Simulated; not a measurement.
# CaSe (Fm-3m): how far a G0W0 gap depends on its settings

Aim: test how the G0W0 gap of CaSe (rocksalt) moves with the number of bands, the screening cutoff and the other choices.

Code: an electronic-structure code. G0W0, plane waves. Computed at 0 K without zero-point motion; spin polarisation is off.

2 further runs of the same task are left out: 2 that didn't finish.

### Step 1. The cell

The cell was relaxed beforehand with r2SCAN.

It is cubic, Fm-3m (No. 225); conventional cell a = 5.935 Å, 26.13 Å³ an atom. Near Ca stand 6 Se at 2.97 Å; near Se stand 6 Ca at 2.97 Å.

Coordinates:

```cif
data_structure
_symmetry_space_group_name_H-M 'Fm-3m'
_symmetry_Int_Tables_number 225
_cell_length_a 5.9351
_cell_length_b 5.9351
_cell_length_c 5.9351
_cell_angle_alpha 90.000
_cell_angle_beta 90.000
_cell_angle_gamma 90.000
_cell_volume 209.06
loop_
_atom_site_label
_atom_site_type_symbol
_atom_site_symmetry_multiplicity
_atom_site_Wyckoff_symbol
_atom_site_fract_x
_atom_site_fract_y
_atom_site_fract_z
_atom_site_occupancy
Ca1 Ca 4 a 0.00000 0.00000 0.00000 1
Se1 Se 4 b 0.50000 0.00000 0.00000 1
```

### Step 2. From PBE, 60 empty bands, 80 eV, plasmon_pole_fit_frequency 5

Input file input.yaml:

```yaml
crystal:
  lattice:
    - [0.0, 2.9675351129, 2.9675351129]
    - [2.9675351129, 0.0, 2.9675351129]
    - [2.9675351129, 2.9675351129, 0.0]
  atoms:
    - { symbol: Ca, position: [0.0, 0.0, 0.0] }
    - { symbol: Se, position: [0.5, 0.5, 0.5] }
kpoints:
  mp_grid: { grid: [4, 4, 4] }
hamiltonian:
  xc: pbe
scf:
  occupations: { method: fixed }
gw:
  n_empty_bands: 60
  ecut_chi: 80
  qp_bands: [v1, c1]
  qp_kpoints: band_edges
  screening: { model: godby_needs }
  plasmon_pole_fit_frequency: 5
```

The run is started by

```sh
dft run input.yaml --threads 4 --pin off --max-ram 3686MiB --backend cpu --events-out ev --progress --plain --runs-dir out
```

Log:

```text
Warning: RAYON_NUM_THREADS=4 ignored (pool sized by the plan → 4); use --threads N
Engine: dft, x86_64-unknown-linux-gnu
Pseudopotentials: kind: paw
Pseudopotential: Ca, paw, valence charge 10, recommended cutoff 420 eV (normal), Ca.paw
Pseudopotential: Se, paw, valence charge 16, recommended cutoff 420 eV (normal), Se.paw
Functional definition: PBE
  parameter kappa = 0.804
  parameter beta = 0.06672455060314922
  exchange = pbe_x(kappa = kappa, mu = beta*pi^2/3)
  correlation = pbe_c(beta = beta)
Crystal: 2 atoms, lattice volume = 52.266 Å³
Basis set: ecut = 420 eV, 965 PW (Γ)
Bands: 17, of which v1, the nominal top of the filled ones, is band 13 counted from 1 (12 counted from 0)
Symmetry: 48 space group operations
Space group: Fm-3m (ITA 225), of the structure as read, at distance tolerance 3.7e-5 Å
k-points: 8 of 64
Non-local potential: Ca, projectors of the file, l = 0: 3, l = 1: 2, l = 2: 2
Non-local potential: Se, projectors of the file, l = 0: 2, l = 1: 2, l = 2: 3, l = 3: 1
PAW form: soft (Blöchl's): semilocal exchange-correlation on the pseudo side does not see the compensation charge
PAW one-centre angular grid: Ca, 110 points (default); XC on 64 Gauss nodes
PAW one-centre angular grid: Se, 590 points (default); XC on 64 Gauss nodes
Initial density: superposition of atomic densities (neutral atoms: chi_scale 0, normalization atom), corrected by the library's trained network
Initial wavefunctions: pseudopotential atomic-orbital guess
Functional: x = pbe(κ = 0.804, μ = 0.2195149727645171), c = pbe(β = 0.06672455060314922)
SCF iter   1: F=—  HF=-7289.986313 eV  |F-HF|=—  |Δ(HF+E_count)|=         —  Δρ=4.02e-4  dr2=9.11e-5  ethr=1.77e-3  ⟨swp⟩=4.2  Hψ=649  notcnv=0  defer=3
preconditioner: auto → none  [insulator: Δε(μ)=2.047 eV  Ē_g=8.871 eV  n_scr=14 (ndim 8)  ℏωp=14.5 eV  f_vac=0.002  ε∞_Penn≈3.7]
SCF iter   2: F=—  HF=-7289.986224 eV  |F-HF|=—  |Δ(HF+E_count)|=   8.90e-5  Δρ=4.10e-4  dr2=1.63e-4  ethr=3.50e-7  ⟨swp⟩=2.2  Hψ=325  notcnv=0  defer=13
SCF iter   3: F=—  HF=-7289.986184 eV  |F-HF|=—  |Δ(HF+E_count)|=   4.08e-5  Δρ=1.96e-4  dr2=3.29e-5  ethr=3.50e-7  ⟨swp⟩=2.2  Hψ=195  notcnv=0  defer=15
SCF iter   4: F=—  HF=-7289.986189 eV  |F-HF|=—  |Δ(HF+E_count)|=   5.45e-6  Δρ=4.46e-5  dr2=1.50e-6  ethr=1.26e-7  ⟨swp⟩=2.4  Hψ=223  notcnv=0  defer=13
SCF iter   5: F=—  HF=-7289.986189 eV  |F-HF|=—  |Δ(HF+E_count)|=   1.04e-7  Δρ=2.04e-5  dr2=4.26e-7  ethr=5.77e-9  ⟨swp⟩=2.0  Hψ=170  notcnv=0  defer=13
SCF iter   6: F=-7289.986189 eV  HF=-7289.986189 eV  |F-HF|=9.46e-8  |Δ(HF+E_count)|=   1.35e-7  Δρ=8.75e-6  dr2=8.72e-8  ethr=3.85e-10  ⟨swp⟩=5.1  Hψ=623  notcnv=0
SCF 1 converged in 6 iterations: F = -7289.986189 eV  dr2 = 8.72e-8
NSCF: frozen V_eff on 8 k-points
G₀W₀ screening: q 1/8
G₀W₀ screening: q 2/8 (q-point 5)
G₀W₀ screening: q 3/8 (q-point 6)
G₀W₀ screening: q 4/8 (q-point 2)
G₀W₀ screening: q 5/8 (q-point 4)
G₀W₀ screening: q 6/8 (q-point 8)
G₀W₀ screening: q 7/8 (q-point 3)
G₀W₀ screening: q 8/8 (q-point 7)
G₀W₀ self-energy: k 1/3
G₀W₀ self-energy: k 2/3
G₀W₀ self-energy: k 3/3
NSCF: frozen V_eff on 1 k-points
SCF converged after 6 iterations
Free energy (F): -7289.986189 eV
Harris-Foulkes:  -7289.986189 eV  (|F-HF|=9.46e-8)
Internal energy: -7289.986189 eV  (E = F + TS)
E sigma→0 (E₀):  -7289.986189 eV
Fermi energy:    6.972883 eV
--- Per-component energies (eV) ---
  E_band       = -513.575444
  E_kinetic    = 398.489545
  E_local      = -3217.156491  (includes V_loc(G=0)·N_el)
  E_nonlocal   = -533.264884
  E_hartree    = 1477.203595
  E_xc         = -243.180397
  E_vxc        = -271.670088  (∫ρ·V_xc dr)
  E_paw        = -2769.019989  (= ΣΔE_a)
  E_vpaw       = 155.628814  (= ΣTr[D̂ρ^β])
  E_aug_tail   = -0.000596  (compensation charges beyond the density's cutoff)
  E_ewald      = -2403.056974
  E_smearing   = -0.000000  (= −TS)
  E_closure    = -0.000000  (closes the sum)
  Σ components = -7289.986189   (vs F -7289.986189, Δ=0.00e0)
--- Band table (eV; the first three rows and the last of 8) ---
  k-point 0: bands = ["-38.8628", "-38.8628", "-38.8575", "-38.8575", "-38.8575", "-32.8348", "-13.8250", "-13.8250", "-13.8250", "-4.7879", "6.9729", "6.9729", "6.9729", "10.2619", "10.6766", "10.6766", "10.6766"]
  k-point 1: bands = ["-38.8628", "-38.8628", "-38.8575", "-38.8575", "-38.8575", "-32.8317", "-13.8798", "-13.8286", "-13.8286", "-4.4696", "4.9928", "6.2874", "6.2874", "10.6864", "11.3925", "11.3925", "12.6059"]
  k-point 2: bands = ["-38.8628", "-38.8628", "-38.8575", "-38.8574", "-38.8574", "-32.8285", "-13.9331", "-13.8321", "-13.8321", "-4.1130", "3.7309", "5.7994", "5.7994", "11.4720", "12.4125", "12.4401", "12.4401"]
  k-point 7: bands = ["-38.8629", "-38.8627", "-38.8574", "-38.8574", "-38.8573", "-32.8262", "-13.8798", "-13.8798", "-13.8623", "-4.1359", "5.0146", "5.0146", "5.3224", "11.3584", "11.3584", "12.1832", "12.6570"]
--- G₀W₀: ω_p = 5.0000 eV, 64 q-points, 60 empty bands' worth ---
  eigenvalues of the whole cell's RPA ε∞ on this k-mesh (on a slab, of 1 + 4πα/V) = 5.8244, 5.8244, 5.8244; static W/v taken at q = 0 is 0.171691
  GN-PPA: 126588/477661 pairs with Re ω̃² < 0 across q-mesh
  bands read: the sum over 73 bands ends inside a degenerate multiplet in 1 slot, whose members it reads at an even weight; the widest, k=1: bands 73 to 74 (counted from 1) at 1/2 each
  gw.qp_kpoints: band_edges: 3 of 8 stored k-points solved, in 1 pass; an edge of the gap read off the rows below is read off those points alone
    valence top: of the k-points left out ik 1 came nearest to being solved in a further pass, in band 13 (counted from 1, as in the quasiparticle table): it holds the edge there only if its correction is more favourable than any solved in that band by at least 0.685 eV; those differ by 0.121 eV
    conduction bottom: of the k-points left out ik 4 came nearest to being solved in a further pass, in band 14 (counted from 1, as in the quasiparticle table): it holds the edge there only if its correction is more favourable than any solved in that band by at least 1.081 eV; those differ by 0.418 eV
    ik  band        ε_KS         Σx   Σc(E_QP)       V_xc       Z   E_QP_lin       E_QP  E_QP is
     0    13      6.9729   -17.5383     2.1944   -14.8716  0.7609     6.4980     6.5006  root
     0    14     10.2619    -6.8241    -3.6288   -11.1345  0.7857    10.9489    10.9434  root
     3    13      6.3693   -17.0174     2.3037   -14.1861  0.7567     5.8382     5.8416  root
     3    14      9.7079    -5.8844    -4.0853   -11.0688  0.7759    10.8229    10.8070  root
     6    13      6.0483   -17.1001     2.4841   -14.0223  0.7533     5.4500     5.4547  root
     6    14      9.0205    -5.6630    -3.7773   -10.3943  0.7809     9.9853     9.9744  root
```

Run time: 1.3 s. Hardware: 4 threads of Intel Xeon 6975P-C (Granite Rapids), shared host; peak memory 0.35 GiB.

With 60 empty bands and 80 eV for the screening, the 4×4×4 mesh shows 2.05 eV for PBE and 3.47 eV for the quasiparticles (+1.42 eV). The renormalisation factors Z of the two edge bands lie between 0.75 and 0.79.

### Step 3. From PBE, 30 empty bands, 40 eV

Changes to input.yaml since step 2:

```diff
@@ -15,7 +15,6 @@
 gw:
-  n_empty_bands: 60
-  ecut_chi: 80
+  n_empty_bands: 30
+  ecut_chi: 40
   qp_bands: [v1, c1]
   qp_kpoints: band_edges
-  screening: { model: godby_needs }
-  plasmon_pole_fit_frequency: 5
+  screening: { model: contour_deformation }
```

The run is started by

```sh
dft run input.yaml --threads 4 --pin off --max-ram 3686MiB --backend cpu --events-out ev --progress --plain --runs-dir out
```

Log:

```text
Warning: RAYON_NUM_THREADS=4 ignored (pool sized by the plan → 4); use --threads N
Engine: dft, x86_64-unknown-linux-gnu
Pseudopotentials: kind: paw
Pseudopotential: Ca, paw, valence charge 10, recommended cutoff 420 eV (normal), Ca.paw
Pseudopotential: Se, paw, valence charge 16, recommended cutoff 420 eV (normal), Se.paw
Functional definition: PBE
  parameter kappa = 0.804
  parameter beta = 0.06672455060314922
  exchange = pbe_x(kappa = kappa, mu = beta*pi^2/3)
  correlation = pbe_c(beta = beta)
Crystal: 2 atoms, lattice volume = 52.266 Å³
Basis set: ecut = 420 eV, 965 PW (Γ)
Bands: 17, of which v1, the nominal top of the filled ones, is band 13 counted from 1 (12 counted from 0)
Symmetry: 48 space group operations
Space group: Fm-3m (ITA 225), of the structure as read, at distance tolerance 3.7e-5 Å
k-points: 8 of 64
Non-local potential: Ca, projectors of the file, l = 0: 3, l = 1: 2, l = 2: 2
Non-local potential: Se, projectors of the file, l = 0: 2, l = 1: 2, l = 2: 3, l = 3: 1
PAW form: soft (Blöchl's): semilocal exchange-correlation on the pseudo side does not see the compensation charge
PAW one-centre angular grid: Ca, 110 points (default); XC on 64 Gauss nodes
PAW one-centre angular grid: Se, 590 points (default); XC on 64 Gauss nodes
Initial density: superposition of atomic densities (neutral atoms: chi_scale 0, normalization atom), corrected by the library's trained network
Initial wavefunctions: pseudopotential atomic-orbital guess
Functional: x = pbe(κ = 0.804, μ = 0.2195149727645171), c = pbe(β = 0.06672455060314922)
SCF iter   1: F=—  HF=-7289.986313 eV  |F-HF|=—  |Δ(HF+E_count)|=         —  Δρ=4.02e-4  dr2=9.11e-5  ethr=1.77e-3  ⟨swp⟩=4.2  Hψ=649  notcnv=0  defer=3
preconditioner: auto → none  [insulator: Δε(μ)=2.047 eV  Ē_g=8.871 eV  n_scr=14 (ndim 8)  ℏωp=14.5 eV  f_vac=0.002  ε∞_Penn≈3.7]
SCF iter   2: F=—  HF=-7289.986224 eV  |F-HF|=—  |Δ(HF+E_count)|=   8.90e-5  Δρ=4.10e-4  dr2=1.63e-4  ethr=3.50e-7  ⟨swp⟩=2.2  Hψ=325  notcnv=0  defer=13
SCF iter   3: F=—  HF=-7289.986184 eV  |F-HF|=—  |Δ(HF+E_count)|=   4.08e-5  Δρ=1.96e-4  dr2=3.29e-5  ethr=3.50e-7  ⟨swp⟩=2.2  Hψ=195  notcnv=0  defer=15
SCF iter   4: F=—  HF=-7289.986189 eV  |F-HF|=—  |Δ(HF+E_count)|=   5.45e-6  Δρ=4.46e-5  dr2=1.50e-6  ethr=1.26e-7  ⟨swp⟩=2.4  Hψ=223  notcnv=0  defer=13
SCF iter   5: F=—  HF=-7289.986189 eV  |F-HF|=—  |Δ(HF+E_count)|=   1.04e-7  Δρ=2.04e-5  dr2=4.26e-7  ethr=5.77e-9  ⟨swp⟩=2.0  Hψ=170  notcnv=0  defer=13
SCF iter   6: F=-7289.986189 eV  HF=-7289.986189 eV  |F-HF|=9.46e-8  |Δ(HF+E_count)|=   1.35e-7  Δρ=8.75e-6  dr2=8.72e-8  ethr=3.85e-10  ⟨swp⟩=5.1  Hψ=623  notcnv=0
SCF 1 converged in 6 iterations: F = -7289.986189 eV  dr2 = 8.72e-8
NSCF: frozen V_eff on 8 k-points
G₀W₀ screening: q 1/8
G₀W₀ screening: q 2/8 (q-point 5)
G₀W₀ screening: q 3/8 (q-point 6)
G₀W₀ screening: q 4/8 (q-point 2)
G₀W₀ screening: q 5/8 (q-point 4)
G₀W₀ screening: q 6/8 (q-point 8)
G₀W₀ screening: q 7/8 (q-point 3)
G₀W₀ screening: q 8/8 (q-point 7)
G₀W₀ self-energy: k 1/3
G₀W₀ self-energy: k 2/3
G₀W₀ self-energy: k 3/3
NSCF: frozen V_eff on 1 k-points
SCF converged after 6 iterations
Free energy (F): -7289.986189 eV
Harris-Foulkes:  -7289.986189 eV  (|F-HF|=9.46e-8)
Internal energy: -7289.986189 eV  (E = F + TS)
E sigma→0 (E₀):  -7289.986189 eV
Fermi energy:    6.972883 eV
--- Per-component energies (eV) ---
  E_band       = -513.575444
  E_kinetic    = 398.489545
  E_local      = -3217.156491  (includes V_loc(G=0)·N_el)
  E_nonlocal   = -533.264884
  E_hartree    = 1477.203595
  E_xc         = -243.180397
  E_vxc        = -271.670088  (∫ρ·V_xc dr)
  E_paw        = -2769.019989  (= ΣΔE_a)
  E_vpaw       = 155.628814  (= ΣTr[D̂ρ^β])
  E_aug_tail   = -0.000596  (compensation charges beyond the density's cutoff)
  E_ewald      = -2403.056974
  E_smearing   = -0.000000  (= −TS)
  E_closure    = -0.000000  (closes the sum)
  Σ components = -7289.986189   (vs F -7289.986189, Δ=0.00e0)
--- Band table (eV; the first three rows and the last of 8) ---
  k-point 0: bands = ["-38.8628", "-38.8628", "-38.8575", "-38.8575", "-38.8575", "-32.8348", "-13.8250", "-13.8250", "-13.8250", "-4.7879", "6.9729", "6.9729", "6.9729", "10.2619", "10.6766", "10.6766", "10.6766"]
  k-point 1: bands = ["-38.8628", "-38.8628", "-38.8575", "-38.8575", "-38.8575", "-32.8317", "-13.8798", "-13.8286", "-13.8286", "-4.4696", "4.9928", "6.2874", "6.2874", "10.6864", "11.3925", "11.3925", "12.6059"]
  k-point 2: bands = ["-38.8628", "-38.8628", "-38.8575", "-38.8574", "-38.8574", "-32.8285", "-13.9331", "-13.8321", "-13.8321", "-4.1130", "3.7309", "5.7994", "5.7994", "11.4720", "12.4125", "12.4401", "12.4401"]
  k-point 7: bands = ["-38.8629", "-38.8627", "-38.8574", "-38.8574", "-38.8573", "-32.8262", "-13.8798", "-13.8798", "-13.8623", "-4.1359", "5.0146", "5.0146", "5.3224", "11.3584", "11.3584", "12.1832", "12.6570"]
--- G₀W₀: contour deformation, 6 samples at zero and on the imaginary axis and 2 off it, 64 q-points, 30 empty bands' worth ---
  eigenvalues of the whole cell's RPA ε∞ on this k-mesh (on a slab, of 1 + 4πα/V) = 5.9634, 5.9634, 5.9634; static W/v taken at q = 0 is 0.167688
  bands read: the sum over 43 bands ends inside a degenerate multiplet in 5 slots, whose members it reads at an even weight; the widest, k=0: bands 42 to 44 (counted from 1) at 2/3 each
  gw.qp_kpoints: band_edges: 3 of 8 stored k-points solved, in 1 pass; an edge of the gap read off the rows below is read off those points alone
    valence top: of the k-points left out ik 1 came nearest to being solved in a further pass, in band 13 (counted from 1, as in the quasiparticle table): it holds the edge there only if its correction is more favourable than any solved in that band by at least 0.685 eV; those differ by 0.181 eV
    conduction bottom: of the k-points left out ik 4 came nearest to being solved in a further pass, in band 14 (counted from 1, as in the quasiparticle table): it holds the edge there only if its correction is more favourable than any solved in that band by at least 1.017 eV; those differ by 0.513 eV
    ik  band        ε_KS         Σx   Σc(E_QP)       V_xc       Z   E_QP_lin       E_QP  E_QP is
     0    13      6.9729   -17.5383     2.3788   -14.8716  0.7814     6.6838     6.6850  root
     0    14     10.2619    -6.8241    -3.6688   -11.1345  0.8039    10.9090    10.9034  root
     3    13      6.3693   -17.0174     2.4453   -14.1861  0.7760     5.9809     5.9831  root
     3    14      9.7079    -5.8844    -4.0294   -11.0688  0.7913    10.8851    10.8628  root
     6    13      6.0483   -17.1001     2.6090   -14.0223  0.7721     5.5760     5.5796  root
     6    14      9.0205    -5.6630    -3.7537   -10.3943  0.7970    10.0121     9.9980  root
```

Run time: 1 s. Hardware: 4 threads of Intel Xeon 6975P-C (Granite Rapids), shared host; peak memory 0.33 GiB.

With 30 empty bands and 40 eV for the screening, the 4×4×4 mesh shows 2.05 eV for PBE and 3.31 eV for the quasiparticles (+1.26 eV). The renormalisation factors Z of the two edge bands lie between 0.77 and 0.80.

[end of part 1 of 2]
